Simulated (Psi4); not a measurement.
# USCAN/def2-TZVP (core potential, sweep point 3) run of InHCl (SMILES [Cl][InH])

What is the vertical electron affinity of InHCl at USCAN/def2-TZVP (core potential, sweep point 3)? 

The results are computed with Psi4 1.11.

## Step 1: Starting point

The species is InHCl (3 atoms), meant as a doublet with charge 0. As SMILES, `[Cl][InH]`. The shape is that of a PBE0-D4/def2-TZVP optimisation.

Bond lengths: Cl1–In2 2.365 Å, In2–H3 1.773 Å. Angles: Cl1–In2–H3 115.3°.

## Step 2: A single-point energy at USCAN/def2-TZVP (core potential, sweep point 3)

The input, calc.dat:

```
memory 1600 mb

molecule geom {
  0 2
  Cl    -1.649800     0.396800    -0.867400
  In     0.409500     0.542400     0.286100
  H      1.229400    -1.003900     0.568100
  units angstrom
  symmetry c1
}

set {
  reference uks
  puream true
  scf_type pk
  dft_radial_points 99
  dft_spherical_points 590
  maxiter 150
}

e_tot, wfn = energy('scan/def2-TZVP', return_wfn=True)
print_variables()
```

On the command line:

```
$ psi4 calc.dat calc.out -n 1
```

calc.out:

```text
[...]
    !!!  WARNING: ECP capability is in beta. Please check occupations closely.  !!!
[...]
  Running in c1 symmetry.
[...]
  Nuclear repulsion =   88.717601164286492
[...]
  Multiplicity = 2
[...]
  Nalpha       = 20
  Nbeta        = 19
[...]
    Number of basis functions: 93
[...]
   @UKS iter   1:  -650.87996994717241   -7.63229e-01   7.08122e-03 DIIS/ADIIS
[...]
   @UKS iter  10:  -651.05668802343860   -3.14009e-08   7.28581e-07 DIIS
[...]
   @S^2 Observed:                7.594510058E-01
[...]
    Orbital Energies [Eh]
    ---------------------
    Alpha Occupied:
       1A   -101.185180     2A     -9.332975     3A     -7.075474
       4A     -7.071230     5A     -7.070754     6A     -4.648950
       7A     -3.049306     8A     -3.042505     9A     -3.039941
      10A     -0.766913    11A     -0.733639    12A     -0.730769
      13A     -0.728486    14A     -0.726306    15A     -0.706113
      16A     -0.406859    17A     -0.316474    18A     -0.283583
      19A     -0.281202    20A     -0.209790
    Alpha Virtual:
      21A     -0.099246    22A     -0.021494    23A      0.028541
      24A      0.087472    25A      0.093521    26A      0.110908
[...]
  @UKS Final Energy:  -651.05668802343860
   => Energetics <=
    Nuclear Repulsion Energy =             88.7176011642864921
    One-Electron Energy =               -1148.4560157413775414
    Two-Electron Energy =                 454.1329970257379500
    DFT Exchange-Correlation Energy =     -45.4512704720853691
    Empirical Dispersion Energy =           0.0000000000000000
    VV10 Nonlocal Energy =                  0.0000000000000000
    Total Energy =                       -651.0566880234385962
[...]
 Multipole Moments:
 ------------------------------------------------------------------------------------
     Multipole            Electronic (a.u.)      Nuclear  (a.u.)        Total (a.u.)
 ------------------------------------------------------------------------------------
 L = 1.  Multiply by 2.5417464519 to convert [e a0] to [Debye]
 Dipole X            :         35.3951163          -34.3160511            1.0790652
 Dipole Y            :          4.5612600           -4.3716373            0.1896227
 Dipole Z            :          0.0000010            0.0000000            0.0000010
 Magnitude           :                                                    1.0955996
[...]
```

It took 13 s on 1 thread of Intel Xeon 6975P-C (Granite Rapids), shared host; peak memory 0.82 GiB.

## Step 3: The singlet anion

The input, input.inp:

```
memory 1600 mb

molecule {
  -1 1
  Cl    -1.649800     0.396800    -0.867400
  In     0.409500     0.542400     0.286100
  H      1.229400    -1.003900     0.568100
  symmetry c1
}

set basis def2-TZVP
set puream true
set scf_type pk
set dft_radial_points 99
set dft_spherical_points 590

e, wfn = energy('scan', return_wfn=True)
```

On the command line:

```
$ psi4 input.inp input.out -n 1
```

input.out:

```text
[...]
    !!!  WARNING: ECP capability is in beta. Please check occupations closely.  !!!
[...]
  Running in c1 symmetry.
[...]
  Nuclear repulsion =   88.717601164286492
[...]
  Multiplicity = 1
[...]
  Nalpha       = 20
  Nbeta        = 20
[...]
    Number of basis functions: 93
[...]
   @RKS iter   1:  -650.80735408315059   -6.90613e-01   8.44944e-03 ADIIS/DIIS
[...]
   @RKS iter   9:  -651.11502342475035   -7.79877e-08   6.47023e-07 DIIS
[...]
    Orbital Energies [Eh]
    ---------------------
    Doubly Occupied:
       1A   -100.985197     2A     -9.134398     3A     -6.875151
       4A     -6.873458     5A     -6.872144     6A     -4.402463
       7A     -2.802660     8A     -2.796641     9A     -2.792378
      10A     -0.560335    11A     -0.485356    12A     -0.484816
      13A     -0.480626    14A     -0.478534    15A     -0.471409
      16A     -0.181595    17A     -0.100221    18A     -0.096362
      19A     -0.087552    20A      0.032815
[...]
  @RKS Final Energy:  -651.11502342475035
   => Energetics <=
    Nuclear Repulsion Energy =             88.7176011642864921
    One-Electron Energy =               -1157.0963676152457538
    Two-Electron Energy =                 462.9331079069808652
    DFT Exchange-Correlation Energy =     -45.6693648807719512
    Empirical Dispersion Energy =           0.0000000000000000
    VV10 Nonlocal Energy =                  0.0000000000000000
    Total Energy =                       -651.1150234247503477
[...]
 Multipole Moments:
 ------------------------------------------------------------------------------------
     Multipole            Electronic (a.u.)      Nuclear  (a.u.)        Total (a.u.)
 ------------------------------------------------------------------------------------
 L = 1.  Multiply by 2.5417464519 to convert [e a0] to [Debye]
 Dipole X            :         34.5247924          -34.3160511            0.2087413
 Dipole Y            :          4.3764267           -4.3716373            0.0047894
 Dipole Z            :         -0.0000452            0.0000000           -0.0000452
 Magnitude           :                                                    0.2087963
[...]
```

Wall time 8.4 s (1 thread of Intel Xeon 6975P-C (Granite Rapids), shared host); peak memory 0.82 GiB.

## Step 4: Results

Level: USCAN/def2-TZVP (core potential, sweep point 3).

```
                                                            quantity          value
                                         doublet InHCl: total energy  -651.05669 Eh
                                        doublet InHCl: dipole moment         2.78 D
                   doublet InHCl: HOMO energy (highest over α and β)       -5.71 eV
                    doublet InHCl: LUMO energy (lowest over α and β)       -3.96 eV
                                                 doublet InHCl: ⟨S²⟩          0.759
                                         singlet anion: total energy  -651.11502 Eh
                                          singlet anion: HOMO energy        0.89 eV
                                          singlet anion: LUMO energy        2.73 eV
singlet anion: HOMO–LUMO gap (to an unbound level, set by the basis)        1.84 eV
                   vertical electron affinity (to the singlet anion)       1.587 eV
```

At fixed nuclei the extra electron is bound by 1.59 eV (153 kJ/mol). The HOMO (singlet anion) lies at positive energy, 0.89 eV, as semi-local functionals often give for anions; only total energies tell whether the electron is bound.
